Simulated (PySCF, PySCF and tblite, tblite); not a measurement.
# C4H6BNO2: conformers and averaged spectra, part 2 of 2

PySCF and tblite. Atoms count from 0.

### 7 The ensemble: properties at wB97X-D/pcSseg-1 in dimethylsulfoxide

What the job is given:

```
{"job": {"study": "conf", "smiles": "N#C[C@@H]1CCOBO1", "search": {"seed": 2696, "n_embed": 60, "ff_keep": 14, "window": 3.0, "nmax": 10, "temps": [150, 200, 250, 298.15, 400], "t_ref": 298.15, "order": 0.0005}, "level": {"nmr": {"xc": "wB97X-D", "basis": "pcSseg-1", "solvent": "dimethylsulfoxide"}, "sp": {"xc": "PBE0", "basis": "def2-SVP", "solvent": "dimethylsulfoxide"}}, "kind": "conf"}, "charge": 0, "multiplicity": 1}
N      2.569863    -2.252185    -0.019811
C      1.762742    -1.508055     0.294422
C      0.715340    -0.570147     0.670364
C     -0.471511    -0.704629    -0.298625
C     -1.478196     0.402485     0.012683
O     -0.863239     1.674278     0.027272
B      0.444155     1.786092     0.334896
O      1.243331     0.743350     0.662898
H      0.396057    -0.815195     1.697713
H     -0.933281    -1.687187    -0.204014
H     -0.102388    -0.577975    -1.319263
H     -1.946324     0.229293     0.990643
H     -2.264108     0.431843    -0.749066
H      0.926882     2.847558     0.332608
```

The program printed:

```text
conformer  sym    E(xTB)   E(DFT)   G(298.15 K)  weight  dipole/D
    1     C1      0.000    0.000    0.109   0.4541    4.964
    2     C1      0.832    0.026    0.000   0.5459    5.165

mean shielding (ppm) by class
class atoms           150 K      200 K      250 K   298.15 K      400 K
  0 N  0            -18.709    -18.719    -18.723    -18.724    -18.724
  1 C  1             58.562      58.56     58.559     58.559     58.559
  2 C  2            126.204    126.209     126.21    126.211    126.211
  3 C  3            151.597    151.603    151.606    151.607    151.607
  4 C  4            124.212    124.222    124.226    124.228    124.228
  5 O  5            214.059    214.046    214.041    214.039    214.039
  6 B  6             78.093      78.09     78.089     78.089     78.089
  7 O  7            212.505    212.493    212.488    212.487    212.487
  8 H  8             26.555     26.555     26.554     26.554     26.554
  9 H  9             29.324     29.323     29.323     29.322     29.322
 10 H  10             29.47     29.471     29.472     29.472     29.472
 11 H  11            27.328     27.327     27.327     27.327     27.327
 12 H  12            27.239     27.238     27.238     27.238     27.238
 13 H  13            28.025     28.025     28.025     28.025     28.025
```

Wall time 3.1 min (1 thread of AMD EPYC, shared host). This counts the runs that the step sums up.

The search (ETKDG, UFF, GFN2-xTB) embedded 60 structures, kept 6 distinct ones after the force field and 2 after xTB; 2 were carried on (window 3.0 kcal/mol at the search's own energies). Energies: PBE0/def2-SVP in dimethylsulfoxide with D3(BJ).

Conformer by conformer (298 K):

```
no.  group  mirror pair  ΔE xTB  ΔE DFT    ΔG  weight (%)  μ (D)     A, B, C (GHz)
  1     C1           no    0.00    0.00  0.11        45.4   4.96  3.48, 1.88, 1.66
  2     C1           no    0.83    0.03  0.00        54.6   5.17  4.99, 1.52, 1.24
```

Energies in kcal/mol. ΔG holds xTB vibrations and rotation, symmetry numbers and mirror pairs.

Weights (%) by temperature:

```
no.  150 K  200 K  250 K  298 K  400 K
  2   55.4   54.9   54.7   54.6   54.6
  1   44.6   45.1   45.3   45.4   45.4
```

How the weights hang on the way they are made:

```
                      scheme    2   1  mean μ (D)
             DFT free energy   55  45        5.07
DFT energy, symmetry counted   49  51        5.06
            DFT energy alone   49  51        5.06
xTB energy, symmetry counted   20  80        5.00
             xTB free energy   24  76        5.01
       lowest conformer only  100   0        5.17
               equal weights   50  50        5.07
```

Shifts against references run at the same level (¹³C TMS 188.0, ¹H TMS 31.81 ppm of shielding), by class of atoms, at 298 K:

```
atoms                                              environment      no. 2      no. 1    average
   C1                                           nitrile carbon      129.2      129.7      129.4
   C4                                      sp3 CH2 bonded to O       64.7       62.7       63.8
   C2                       sp3 CH bonded to O, α to a nitrile       62.2       61.3       61.8
   C3                                        sp3 CH2 in a ring       36.9       35.8       36.4
   H8        hydrogen on an sp3 CH bonded to O, α to a nitrile       5.24       5.27       5.25
  H12                       hydrogen on an sp3 CH2 bonded to O       4.46       4.69       4.57
  H11                       hydrogen on an sp3 CH2 bonded to O       4.46       4.50       4.48
  H13  hydrogen on a boron bonded to 2 O, in a 6-membered ring       3.78       3.79       3.78
   H9                         hydrogen on an sp3 CH2 in a ring       2.39       2.59       2.48
  H10                         hydrogen on an sp3 CH2 in a ring       2.42       2.23       2.33
   N0                                         nitrile nitrogen  -17.9 (σ)  -19.7 (σ)  -18.7 (σ)
   O7              oxygen bonded to C, B, in a 6-membered ring  213.5 (σ)  211.3 (σ)  212.5 (σ)
   O5              oxygen bonded to C, B, in a 6-membered ring  215.1 (σ)  212.7 (σ)  214.0 (σ)
   B6             boron bonded to 2 O, H, in a 6-membered ring   78.3 (σ)   77.8 (σ)   78.1 (σ)
```

Effective distances for nuclear Overhauser effects, ⟨r⁻⁶⟩^(−1/6) over all pairs of two classes (Å): H9···H10 1.78; H11···H12 1.78; H10···H12 2.46; H8···H9 2.47; H9···H11 2.47; H9···H12 2.72; H10···H11 2.76; H8···H10 2.77.

### 8 Shieldings, conformer 1: M06-2X/pcSseg-1

What the job is given:

```
{"job": {"xc": "M06-2X", "basis": "pcSseg-1", "solvent": "dimethylsulfoxide", "kind": "nmr", "pop": false}, "charge": 0, "multiplicity": 1}
N     -2.170431    -0.200024     1.957435
C     -1.616220     0.230580     1.056072
C     -0.880892     0.757765    -0.084323
C     -0.380331    -0.405892    -0.957520
C      0.704497    -1.157611    -0.185250
O      1.709935    -0.281961     0.283120
B      1.419862     1.008248     0.533156
O      0.192626     1.563486     0.364884
H     -1.558821     1.410787    -0.655138
H      0.047753     0.011906    -1.871251
H     -1.202083    -1.074122    -1.214494
H      1.195250    -1.896607    -0.827079
H      0.263155    -1.676850     0.675482
H      2.275024     1.709821     0.902738
```

The program printed:

```text
NotImplementedError: meta-GGA GIAO
```

It took 50 s on 1 thread of AMD EPYC, shared host; peak memory 0.84 GiB.

Why it failed: This response code has no terms for the kinetic-energy density, so it refuses meta-GGA functionals here. Cure: take a GGA or a hybrid, or another code.

### 9 Shieldings, conformer 2: M06-2X/pcSseg-1

What the job is given:

```
{"job": {"xc": "M06-2X", "basis": "pcSseg-1", "solvent": "dimethylsulfoxide", "kind": "nmr", "pop": false}, "charge": 0, "multiplicity": 1}
N      2.569863    -2.252185    -0.019811
C      1.762742    -1.508055     0.294422
C      0.715340    -0.570147     0.670364
C     -0.471511    -0.704629    -0.298625
C     -1.478196     0.402485     0.012683
O     -0.863239     1.674278     0.027272
B      0.444155     1.786092     0.334896
O      1.243331     0.743350     0.662898
H      0.396057    -0.815195     1.697713
H     -0.933281    -1.687187    -0.204014
H     -0.102388    -0.577975    -1.319263
H     -1.946324     0.229293     0.990643
H     -2.264108     0.431843    -0.749066
H      0.926882     2.847558     0.332608
```

The program printed:

```text
NotImplementedError: meta-GGA GIAO
```

It took 42 s on 1 thread of AMD EPYC, shared host; peak memory 1 GiB.

**What went wrong.** This response code has no terms for the kinetic-energy density, so it refuses meta-GGA functionals here. Cure: take a GGA or a hybrid, or another code.

### 10 Averages: properties at M06-2X/pcSseg-1 in dimethylsulfoxide (faulty)

What the job is given:

```
{"job": {"study": "conf", "smiles": "N#C[C@@H]1CCOBO1", "search": {"seed": 2696, "n_embed": 60, "ff_keep": 14, "window": 3.0, "nmax": 10, "temps": [150, 200, 250, 298.15, 400], "t_ref": 298.15, "order": 0.0005}, "level": {"nmr": {"xc": "M06-2X", "basis": "pcSseg-1", "solvent": "dimethylsulfoxide"}, "sp": {"xc": "PBE0", "basis": "def2-SVP", "solvent": "dimethylsulfoxide"}, "change": "functional unknown or not served for shieldings", "top": 3}, "kind": "conf"}, "charge": 0, "multiplicity": 1}
N     -2.170431    -0.200024     1.957435
C     -1.616220     0.230580     1.056072
C     -0.880892     0.757765    -0.084323
C     -0.380331    -0.405892    -0.957520
C      0.704497    -1.157611    -0.185250
O      1.709935    -0.281961     0.283120
B      1.419862     1.008248     0.533156
O      0.192626     1.563486     0.364884
H     -1.558821     1.410787    -0.655138
H      0.047753     0.011906    -1.871251
H     -1.202083    -1.074122    -1.214494
H      1.195250    -1.896607    -0.827079
H      0.263155    -1.676850     0.675482
H      2.275024     1.709821     0.902738
```

The program printed:

```text
no average
```

It took 92 s on 1 thread of AMD EPYC, shared host. This counts the runs that the step sums up.

No conformer has a converged result at this level, so there is no average. The input was wrong on purpose: functional unknown or not served for shieldings.

### 11 What came out

This closing draws on all 2 parts.

| quantity | value |
| --- | --- |
| conformers | 2; the first in weight is no. 2 (C1), 55 % at 298 K |
| root-mean-square dipole | 5.08 D |
| averaged ¹³C shifts (wB97X-D/pcSseg-1 in dimethylsulfoxide) | 129.4, 63.8, 61.8, 36.4 ppm |
| averaged ¹H shifts (wB97X-D/pcSseg-1 in dimethylsulfoxide) | 5.25, 4.57, 4.48, 3.78, 2.48, 2.33 ppm |
| stages that failed or stayed incomplete | 3 |

Conformer 2 leads with 55 % at 298 K, and its share goes from 55 % at 150 K to 55 % at 400 K. Among conformers over 5 %, H12 differs by 0.23 ppm, while the average moves by 0.00 ppm from 150 to 400 K.
